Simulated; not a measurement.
**In2AsN (ordered alloy on zincblende lattice): maximally localised Wannier functions**

Aim: build maximally localised Wannier functions for In2AsN (ordered alloy on zincblende lattice) from several sets of trial orbitals, and check spreads and centres, and how well the models interpolate the bands. The runs, in order: PBE, anion s p, 6×6×6; PBE, anion s p, 4×4×4; PBE, anion s p, 8×8×8; PBE, anion p, 6×6×6; PBE, all s p, disentangled, 6×6×6; PBE, cation s and anion p, disentangled, 6×6×6; r2SCAN, anion s p, 6×6×6; r2SCAN, all s p, disentangled, 6×6×6; r2SCAN, anion p, 6×6×6 (level, trial orbitals, Wannier mesh).

Computed with an electronic-structure code (plane waves, PAW, unless a step's input says otherwise).

1 further run of the same task is left out (it didn't finish). Runs told in other sessions of the task aren't counted.

## 1. The structure to begin with

It takes space group R3m (No. 160, trigonal). The conventional cell has a = 3.886 Å, b = 3.886 Å, c = 19.727 Å, α = 90.00°, β = 90.00°, γ = 120.00°. N (site symmetry 3m) has 4 In at 2.16 to 2.31 Å in its first shell of neighbours. As (site symmetry 3m) has 4 In at 2.55 to 2.65 Å in its first shell of neighbours. Around In (site symmetry 3m) lie 3 N at 2.31 Å and 1 As at 2.65 Å. In (site symmetry 3m) has 1 N at 2.16 Å and 3 As at 2.55 Å in its first shell of neighbours.

As a file:

```cif
data_structure
_symmetry_space_group_name_H-M 'P 1'
_symmetry_Int_Tables_number 1
_cell_length_a 6.9480
_cell_length_b 6.9480
_cell_length_c 6.9480
_cell_angle_alpha 32.481
_cell_angle_beta 32.481
_cell_angle_gamma 32.481
_cell_volume 86.01
loop_
_atom_site_label
_atom_site_type_symbol
_atom_site_fract_x
_atom_site_fract_y
_atom_site_fract_z
_atom_site_occupancy
N1 N 0.99961 0.99961 0.99961 1
As1 As 0.50351 0.50351 0.50351 1
In1 In 0.63760 0.63760 0.63760 1
In2 In 0.10928 0.10928 0.10928 1
```

Cell and atoms come from an earlier r2SCAN relaxation. No run includes spin-orbit coupling, which matters for In.

## 2. PBE, anion s p, 6×6×6

File input.yaml:

```yaml
crystal:
  lattice:
    - [1.9431758208, 1.1218930832, 6.5757277248]
    - [-1.9431758208, 1.1218930832, 6.5757277248]
    - [0.0, -2.2437861664, 6.5757277248]
  atoms:
    - { symbol: "N", position: [-0.0003878377, -0.0003878377, -0.0003878377] }
    - { symbol: As, position: [0.5035106639, 0.5035106639, 0.5035106639] }
    - { symbol: In, position: [0.637602153, 0.637602153, 0.637602153] }
    - { symbol: In, position: [0.1092750209, 0.1092750209, 0.1092750209] }
kpoints:
  mp_grid: { grid: [6, 6, 6] }
  band_path:
    path:
      - [[0.0, 0.0, 0.0], [-0.5, -0.5, -0.5], [-0.5, -0.1860721309109, -0.8139278690891]]
      - [[-0.1860721309109, 0.1860721309109, -0.5], [8.453036371176e-18, 1.144715257533e-16, -0.5], [0.0, 0.0, 0.0], [-1.367868295431e-16, 0.3430360654554, -0.3430360654554]]
      - [[-0.3430360654554, 2.378705513522e-16, -0.6569639345446], [-0.5, 8.164951417235e-17, -0.5], [0.0, 0.0, 0.0]]
    npoints: 10
hamiltonian:
  xc: pbe
scf:
  occupations: { method: fermi_dirac, width: 0.02 }
  n_extra_bands: 6
output:
  forces: false
  stress: false
  eigenvalues: true
  wannier:
    kmesh: [6, 6, 6]
    projections:
      - { species: "N", l: s, shell: 2 }
      - { species: "N", l: p, shell: 2 }
      - { species: As, l: s, shell: 4 }
      - { species: As, l: p, shell: 4 }
    minimise: true
    write_hr: true
    conv_tol: 1.0e-08
    max_iter: 3000
  write_density: true
  write_potential: true
  elf: true
  volumetric_format: npy
```

The run is started by

```sh
$ dft run input.yaml --threads 4 --pin off --max-ram 3686MiB --backend cpu --events-out ev --progress --plain --runs-dir out
```

The program printed:

```text
Warning: RAYON_NUM_THREADS=4 ignored (pool sized by the plan → 4); use --threads N
basis.fft_grid_basis auto: the FFT boxes are laid along the combinations [[1, -1, 0], [0, 1, 0], [0, -1, 1]] of the cell's own vectors, 3.886, 6.948 and 3.886 Å long. The dense box has 27×48×27 points. Along the cell's own vectors, as sized, it would have 48×48×48, 3.16 times as many. Of the 6 symmetry operations that the crystal satisfies within crystal.symmetry.tolerance (time reversal apart; of a slab, those that keep its plane) the dense box along the cell's own vectors carries 6, and the one as laid loses 4 of those. basis.fft_grid_basis: typed keeps the cell's own vectors: state it where this run's energies or levels are differenced outside the engine with another run's, or held beside a run that keeps those vectors. Those combinations have planes normal to reciprocal vector 3, as the cell's own vectors have. Each planar average written beside output.write_density, output.write_potential has a row for each plane of the box: 27. The volumetric files lie along those combinations, not along the cell's own vectors: a cube or XSF file states them, and fields.json those of NumPy files.
scf.n_extra_bands = 6 over 23 filled bands (N_el = 46.0): the run solves 29 bands
Engine: dft, aarch64-unknown-linux-gnu
Pseudopotentials: kind: paw
Pseudopotential: N, paw, valence charge 5, recommended cutoff 420 eV (normal), N.paw
Pseudopotential: As, paw, valence charge 15, recommended cutoff 420 eV (normal), As.paw
Pseudopotential: In, paw, valence charge 13, recommended cutoff 420 eV (normal), In.paw
Functional definition: PBE
  parameter kappa = 0.804
  parameter beta = 0.06672455060314922
  exchange = pbe_x(kappa = kappa, mu = beta*pi^2/3)
  correlation = pbe_c(beta = beta)
Crystal: 4 atoms, lattice volume = 86.012 Å³
Basis set: ecut = 420 eV, 1725 PW (Γ), FFT grids on a1−a2, a2, −a2+a3
Bands: 29, of which v1, the nominal top of the filled ones, is band 23 counted from 1 (22 counted from 0)
Symmetry: 6 space group operations
Space group: R3m (ITA 160), of the structure as read, at distance tolerance 4.4e-5 Å
k-points: 32 of 216 (time reversal used)
Non-local potential: N, projectors of the file, l = 0: 2, l = 1: 2, l = 2: 1
Non-local potential: As, projectors of the file, l = 0: 2, l = 1: 2, l = 2: 3, l = 3: 1
Non-local potential: In, projectors of the file, l = 0: 2, l = 1: 2, l = 2: 2, l = 3: 2
PAW form: soft (Blöchl's): semilocal exchange-correlation on the pseudo side does not see the compensation charge
PAW one-centre angular grid: N, 110 points (default); XC on 64 Gauss nodes
PAW one-centre angular grid: As, 590 points (default); XC on 64 Gauss nodes
PAW one-centre angular grid: In, 590 points (default); XC on 64 Gauss nodes
Initial density: superposition of atomic densities (neutral atoms: chi_scale 0, normalization atom), corrected by the library's trained network
Initial wavefunctions: pseudopotential atomic-orbital guess
Functional: x = pbe(κ = 0.804, μ = 0.2195149727645171), c = pbe(β = 0.06672455060314922)
SCF iter   1: F=—  HF=-16435.132298 eV  |F-HF|=—  |Δ(HF+E_count)|=         —  Δρ=3.44e-3  dr2=2.16e-2  ethr=1.77e-3  ⟨swp⟩=6.2  Hψ=4396  notcnv=0
preconditioner: auto → LDOS  [insulator: Δε(μ)=0.081 eV  Ē_g=14.554 eV  σ=0.020 eV  W_gap=0.69  n_scr=28 (ndim 8)  ℏωp=24.0 eV  f_vac=0.039  D(μ)=0.80/eV (n_scr^D=2)  ε∞_Penn≈3.7  β→1.0]
SCF iter   2: F=—  HF=-16435.130542 eV  |F-HF|=—  |Δ(HF+E_count)|=   1.76e-3  Δρ=2.37e-3  dr2=8.62e-3  ethr=4.69e-5  ⟨swp⟩=2.9  Hψ=1535  notcnv=0  defer=45
SCF iter   3: F=—  HF=-16435.128939 eV  |F-HF|=—  |Δ(HF+E_count)|=   1.60e-3  Δρ=4.22e-4  dr2=3.45e-4  ethr=1.87e-5  ⟨swp⟩=2.5  Hψ=1402  notcnv=0  defer=45
SCF iter   4: F=—  HF=-16435.128871 eV  |F-HF|=—  |Δ(HF+E_count)|=   6.75e-5  Δρ=9.52e-5  dr2=1.51e-5  ethr=7.50e-7  ⟨swp⟩=2.0  Hψ=1438  notcnv=0  defer=45
SCF iter   5: F=—  HF=-16435.128869 eV  |F-HF|=—  |Δ(HF+E_count)|=   2.39e-6  Δρ=2.45e-5  dr2=4.94e-7  ethr=3.29e-8  ⟨swp⟩=2.0  Hψ=1422  notcnv=0  defer=45
SCF iter   6: F=-16435.128869 eV  HF=-16435.128869 eV  |F-HF|=2.85e-9  |Δ(HF+E_count)|=   2.64e-7  Δρ=7.99e-6  dr2=6.07e-8  ethr=2.17e-10  ⟨swp⟩=7.2  Hψ=3517  notcnv=0
SCF 1 converged in 6 iterations: F = -16435.128869 eV  dr2 = 6.07e-8
NSCF: frozen V_eff on 73 k-points
NSCF: frozen V_eff on 34 k-points
the Wannier pass solved 34 of the 216 points of its mesh, and has the states at the others by symmetry: states obtained by the crystal's operations at points that were solved too leave a residual of 2.34e-13 eV (read by the count's bands and the next), within 5.56e-6 eV
NSCF: frozen V_eff on 34 k-points
the Wannier pass solved 34 of the 216 points of its mesh, and has the states at the others by symmetry: states obtained by the crystal's operations at points that were solved too leave a residual of 2.19e-13 eV (read by the count's bands and the next), within 5.56e-6 eV
SCF converged after 6 iterations
Free energy (F): -16435.128869 eV
Harris-Foulkes:  -16435.128869 eV  (|F-HF|=2.85e-9)
Internal energy: -16435.126816 eV  (E = F + TS)
E sigma→0 (E₀):  -16435.127842 eV
Entropy (-TS):   -0.002053 eV (-0.513 meV/atom)
Fermi energy:    9.020370 eV
--- Per-component energies (eV) ---
  E_band       = -314.066686
  E_kinetic    = 717.339326
  E_local      = -4533.386168  (includes V_loc(G=0)·N_el)
  E_nonlocal   = 111.183360
  E_hartree    = 2070.218607
  E_xc         = -568.691322
  E_vxc        = -352.814235  (∫ρ·V_xc dr)
  E_paw        = -10274.196116  (= ΣΔE_a)
  E_vpaw       = -396.832638  (= ΣTr[D̂ρ^β])
  E_aug_tail   = 0.000149  (compensation charges beyond the density's cutoff)
  E_ewald      = -3957.594653
  E_smearing   = -0.002053  (= −TS)
  E_closure    = 0.000000  (closes the sum)
  Σ components = -16435.128869   (vs F -16435.128869, Δ=0.00e0)
--- Band table (eV; the first three rows and the last of 32) ---
  k-point 0: bands = ["-26.0025", "-25.9947", "-25.9947", "-25.9671", "-25.9671", "-6.4092", "-5.6482", "-5.6482", "-5.6207", "-5.5525", "-5.5525", "-5.4300", "-5.4300", "-5.2562", "-5.2562", "-4.6374", "-2.4628", "2.6153", "7.0155", "7.0155", "7.0397", "7.9535", "9.4274", "9.4274", "11.7333", "14.3135", "14.4501", "14.4501", "15.0180"]
  k-point 1: bands = ["-26.0022", "-25.9948", "-25.9947", "-25.9671", "-25.9666", "-6.4319", "-5.7133", "-5.6308", "-5.5711", "-5.5403", "-5.5361", "-5.4576", "-5.4107", "-5.2793", "-5.2583", "-4.4017", "-2.2162", "2.8662", "5.4709", "6.7780", "7.1490", "7.6906", "8.9168", "9.0124", "12.6986", "13.4765", "13.8528", "14.8448", "15.1374"]
  k-point 2: bands = ["-26.0017", "-25.9951", "-25.9947", "-25.9670", "-25.9657", "-6.4870", "-5.7302", "-5.6106", "-5.6071", "-5.5692", "-5.4908", "-5.4139", "-5.3728", "-5.3128", "-5.2574", "-3.8841", "-1.6141", "3.2015", "4.3333", "5.2525", "6.3499", "6.8628", "8.1395", "10.2302", "12.1587", "12.4348", "13.5034", "15.1110", "15.4032"]
  k-point 31: bands = ["-26.0024", "-25.9947", "-25.9947", "-25.9671", "-25.9671", "-6.4098", "-5.6410", "-5.6410", "-5.6265", "-5.5449", "-5.5449", "-5.4425", "-5.4425", "-5.2593", "-5.2593", "-4.4440", "-2.9006", "4.2100", "4.8635", "7.0586", "7.0586", "9.0802", "9.3082", "9.3082", "11.4471", "12.7698", "14.6293", "14.6293", "15.6336"]
Wannier search: line search 1 of at most 3000: gauge-dependent spread (as the search counts it) 4.6794843 Å², largest recent change 8.4e-1 Å² and fall left 1.1e-2 Å² against conv_tol 1.0e-8 Å², 0 stops escaped
```

It took 8.9 s on 4 threads of Arm Neoverse V1, shared host; peak memory 0.47 GiB.

wannier.win, as written (k points left out):

```
! dft wannier90 interface
! projections by site (counted from 0) and shell: 0 2S, 0 2P, 1 4S, 1 4P
! states of the run's bands (counted from 1): 16-17, combinations of 18-24
! their least projectability: 0.5370
num_bands = 8
num_wann  = 8
num_iter  = 2000
conv_tol = 1e-8
conv_window = 5
guiding_centres = true
write_hr = true

begin unit_cell_cart
Ang
  1.943175820781249  1.121893083210826  6.5757277248
  -1.943175820781249  1.121893083210826  6.5757277248
  0.0  -2.243786166421652  6.5757277248
end unit_cell_cart

begin atoms_frac
N  -0.0003878377  -0.0003878377  -0.0003878377
As  0.5035106639  0.5035106639  0.5035106639
In  0.637602153  0.637602153  0.637602153
In  0.1092750209  0.1092750209  0.1092750209
end atoms_frac

mp_grid = 6 6 6
```

wannier.win names the bands that the functions span: 16-17, combinations of 18-24 (counted from 1; 23 are filled by count, though the bands overlap). Combinations are drawn from entangled bands, so such a model needn't follow any one band.

The head of wannier.spreads.toml:

```toml
omega_i_ang2 = 16.267721272426286
omega_d_ang2 = 0.025032815074476047
omega_od_ang2 = 1.2442013367088938
omega_total_ang2 = 17.536955424209655
least_projectability = 0.5370400182882941
b_vectors_match_mmn = true
n_iter = 33
converged = true
rejected_fitted_steps = 2
```

The functions (centres in Å, on-site energies from the highest level of the last filled band):

```tsv
n	x	y	z	spread (Å²)	on-site (eV)	nearest atoms	distance (Å)
1	0.000	0.000	0.774	2.205	-7.491	N1	0.78
2	0.431	0.249	-0.099	1.976	-5.986	N1	0.51
3	-0.431	0.249	-0.099	1.976	-5.986	N1	0.51
4	0.000	-0.497	-0.099	1.976	-5.986	N1	0.51
5	-0.694	0.401	9.521	2.326	-5.128	As2	0.90
6	0.000	0.000	10.751	2.426	-5.735	As2	0.82
7	0.694	0.401	9.521	2.326	-5.128	As2	0.90
8	0.000	-0.801	9.521	2.326	-5.128	As2	0.90
```

The largest hoppings ⟨m, 0|H|n, R⟩, one of each Hermitian pair (signs follow the phases of the functions):

```tsv
m	n	R	distance (Å)	t (eV)
1	3	0 0 0	1.00	2.575
1	2	0 0 0	1.00	2.575
1	4	0 0 0	1.00	2.575
5	8	0 0 0	1.39	1.971
5	7	0 0 0	1.39	-1.971
7	8	0 0 0	1.39	1.971
2	3	0 0 0	0.86	-1.828
3	4	0 0 0	0.86	-1.828
2	4	0 0 0	0.86	-1.828
5	6	0 0 0	1.47	-1.779
6	8	0 0 0	1.47	1.779
6	7	0 0 0	1.47	-1.779
7	5	1 -1 0	2.50	-1.041
5	8	0 1 -1	2.50	1.041
```

Interpolated bands at the corners of the path, eV from the highest level of the last filled band:

```tsv
point	e1	e2	e3	e4	e5	e6	e7	e8
Γ	-14.06	-11.89	-6.81	-2.41	-2.41	-1.47	0.00	0.00
T	-13.87	-12.33	-5.22	-4.56	-2.37	-2.37	-0.12	-0.12
H_2	-12.88	-10.33	-6.34	-6.07	-4.41	-3.77	-3.05	-2.51
H_0	-12.88	-10.33	-6.34	-6.07	-4.41	-3.77	-3.05	-2.51
L	-13.01	-10.64	-6.36	-5.83	-3.76	-3.71	-3.27	-1.61
Γ	-14.06	-11.89	-6.81	-2.41	-2.41	-1.47	0.00	0.00
S_0	-12.88	-10.32	-6.32	-6.07	-4.48	-3.75	-3.11	-2.53
S_2	-12.88	-10.32	-6.32	-6.07	-4.48	-3.75	-3.11	-2.53
F	-13.02	-10.56	-6.70	-6.34	-3.43	-3.38	-2.00	-1.33
Γ	-14.06	-11.89	-6.81	-2.41	-2.41	-1.47	0.00	0.00
```

Along the path each interpolated band stays within 0.00, 0.01, 0.06, 0.46, 0.11, 0.59, 0.39, 0.07 eV of the nearest computed level, from the lowest band up.

The maps below are laid out on this run's own conventional cell (a, b, c = 3.886, 3.886, 19.727 Å).

Density in a lattice plane of the grid's cell (edges 3.89 and 19.73 Å, at 0.000 of the third edge), which holds N and As and In.

Ten even steps from ' ' (0.02 e/Å³) to '@' (32.58 e/Å³):
```
            
            
            
            
            
            
--          
            
            
@@          
            
            
            
            
            
            
            
--          
            
..          
```
Columns run along the first of these edges and rows up along the second, over one cell in 6 and 20 even steps from the bottom left corner. Atoms in the plane (fractional): N at (0.00, 1.00), As at (0.00, 0.50), In at (0.00, 0.64), In at (0.00, 0.11).

ELF in the same plane.

Ten even steps from ' ' (0.00) to '@' (0.80):
```
%%++::::::++
    ::==::  
  ..##%%##..
  ::++++++::
  ..::::::..
::::::--::::
  ::::++::::
::::..  ..::
@@%%==  ==%%
--**##::##**
**##--::--##
    ..::..  
    --++--  
  ..::::::..
    ..::..  
..::**##**::
--::##%%##::
  ::::--::::
++==..  ..==
  @@--::--@@
```
Columns run along the first of these edges and rows up along the second, over one cell in 6 and 20 even steps from the bottom left corner. Atoms in the plane (fractional): N at (0.00, 1.00), As at (0.00, 0.50), In at (0.00, 0.64), In at (0.00, 0.11).

Both are smooth fields of the valence electrons: close to the nuclei they are not physical.

The highest ELF values outside the cores: 0.85 in the shell around N, 0.7 Å from N; 0.75 on the As–In line, 1.1 Å from As.

## 3. PBE, anion s p, 4×4×4

Changes to input.yaml since step 2:

```diff
@@ -28,3 +28,3 @@
   wannier:
-    kmesh: [6, 6, 6]
+    kmesh: [4, 4, 4]
     projections:
@@ -38,5 +38 @@
     max_iter: 3000
-  write_density: true
-  write_potential: true
-  elf: true
-  volumetric_format: npy
```

The run is started by

```sh
$ dft run input.yaml --threads 4 --pin off --max-ram 3686MiB --backend cpu --events-out ev --progress --plain --runs-dir out
```

The program printed, shortened:

```text
Warning: RAYON_NUM_THREADS=4 ignored (pool sized by the plan → 4); use --threads N
[...]
scf.n_extra_bands = 6 over 23 filled bands (N_el = 46.0): the run solves 29 bands
[...]
[... 4 set-up lines as earlier in the session ...]
[...]
SCF converged after 6 iterations
Free energy (F): -16435.128869 eV
[...]
E sigma→0 (E₀):  -16435.127842 eV
Entropy (-TS):   -0.002053 eV (-0.513 meV/atom)
Fermi energy:    9.020371 eV
[...]
--- Band table (eV; the first three rows and the last of 32) ---
[...]
Wannier search: line search 1 of at most 3000: gauge-dependent spread (as the search counts it) 4.4533460 Å², largest recent change 6.6e-1 Å² and fall left 2.1e-2 Å² against conv_tol 1.0e-8 Å², 0 stops escaped
```

Run time: 5.8 s. Hardware: 4 threads of Arm Neoverse V1, shared host; peak memory 0.37 GiB.

wannier.win names the bands that the functions span: 16-17, combinations of 18-24 (counted from 1; 23 are filled by count, though the bands overlap). Combinations are drawn from entangled bands, so such a model needn't follow any one band.

The head of wannier.spreads.toml:

```toml
omega_i_ang2 = 14.854822564738782
omega_d_ang2 = 0.02415344226316824
omega_od_ang2 = 1.271151456628195
omega_total_ang2 = 16.150127463630145
least_projectability = 0.5370417609670681
b_vectors_match_mmn = true
n_iter = 27
converged = true
rejected_fitted_steps = 1
```

The functions (centres in Å, on-site energies from the highest level of the last filled band):

```tsv
n	x	y	z	spread (Å²)	on-site (eV)	nearest atoms	distance (Å)
1	0.000	0.000	0.769	2.110	-7.534	N1	0.78
2	0.430	0.249	-0.102	1.852	-5.971	N1	0.51
3	-0.430	0.249	-0.102	1.852	-5.971	N1	0.51
4	0.000	-0.497	-0.102	1.852	-5.971	N1	0.51
5	-0.698	0.403	9.521	2.056	-5.110	As2	0.91
6	0.000	0.000	10.750	2.317	-5.742	As2	0.82
7	0.698	0.403	9.521	2.056	-5.110	As2	0.91
8	0.000	-0.806	9.521	2.056	-5.110	As2	0.91
```

Along the path each interpolated band stays within 0.01, 0.03, 0.10, 0.46, 0.11, 0.52, 0.35, 0.14 eV of the nearest computed level, from the lowest band up.

## 4. PBE, anion s p, 8×8×8

Changes to input.yaml since step 3:

```diff
@@ -28,3 +28,3 @@
   wannier:
-    kmesh: [4, 4, 4]
+    kmesh: [8, 8, 8]
     projections:
```

The run is started by

```sh
$ dft run input.yaml --threads 4 --pin off --max-ram 3686MiB --backend cpu --events-out ev --progress --plain --runs-dir out
```

The program printed, shortened:

```text
Warning: RAYON_NUM_THREADS=4 ignored (pool sized by the plan → 4); use --threads N
[...]
scf.n_extra_bands = 6 over 23 filled bands (N_el = 46.0): the run solves 29 bands
[...]
[... 4 set-up lines as earlier in the session ...]
[...]
SCF converged after 6 iterations
Free energy (F): -16435.128869 eV
[...]
E sigma→0 (E₀):  -16435.127842 eV
Entropy (-TS):   -0.002053 eV (-0.513 meV/atom)
Fermi energy:    9.020371 eV
[...]
--- Band table (eV; the first three rows and the last of 32) ---
[...]
Wannier search: line search 1 of at most 3000: gauge-dependent spread (as the search counts it) 4.7694177 Å², largest recent change 9.3e-1 Å² and fall left 7.1e-3 Å² against conv_tol 1.0e-8 Å², 0 stops escaped
```

It took 13 s on 4 threads of Arm Neoverse V1, shared host; peak memory 0.78 GiB.

wannier.win names the bands that the functions span: 16-17, combinations of 18-24 (counted from 1; 23 are filled by count, though the bands overlap). Combinations are drawn from entangled bands, so such a model needn't follow any one band.

The head of wannier.spreads.toml:

```toml
omega_i_ang2 = 17.036019463937464
omega_d_ang2 = 0.0254528396832537
omega_od_ang2 = 1.2232366489480313
omega_total_ang2 = 18.28470895256875
least_projectability = 0.534272646172965
b_vectors_match_mmn = true
n_iter = 27
converged = true
rejected_fitted_steps = 1
```

The functions (centres in Å, on-site energies from the highest level of the last filled band):

```tsv
n	x	y	z	spread (Å²)	on-site (eV)	nearest atoms	distance (Å)
1	0.000	0.000	0.775	2.251	-7.484	N1	0.78
2	0.431	0.249	-0.098	2.053	-5.984	N1	0.51
3	-0.431	0.249	-0.098	2.053	-5.984	N1	0.51
4	0.000	-0.497	-0.098	2.053	-5.984	N1	0.51
5	-0.692	0.400	9.521	2.466	-5.128	As2	0.90
6	0.000	0.000	10.749	2.478	-5.742	As2	0.82
7	0.692	0.400	9.521	2.466	-5.128	As2	0.90
8	0.000	-0.799	9.521	2.466	-5.128	As2	0.90
```

Along the path each interpolated band stays within 0.00, 0.01, 0.11, 0.59, 0.03, 0.54, 0.43, 0.02 eV of the nearest computed level, from the lowest band up.

[end of part 1 of 4]
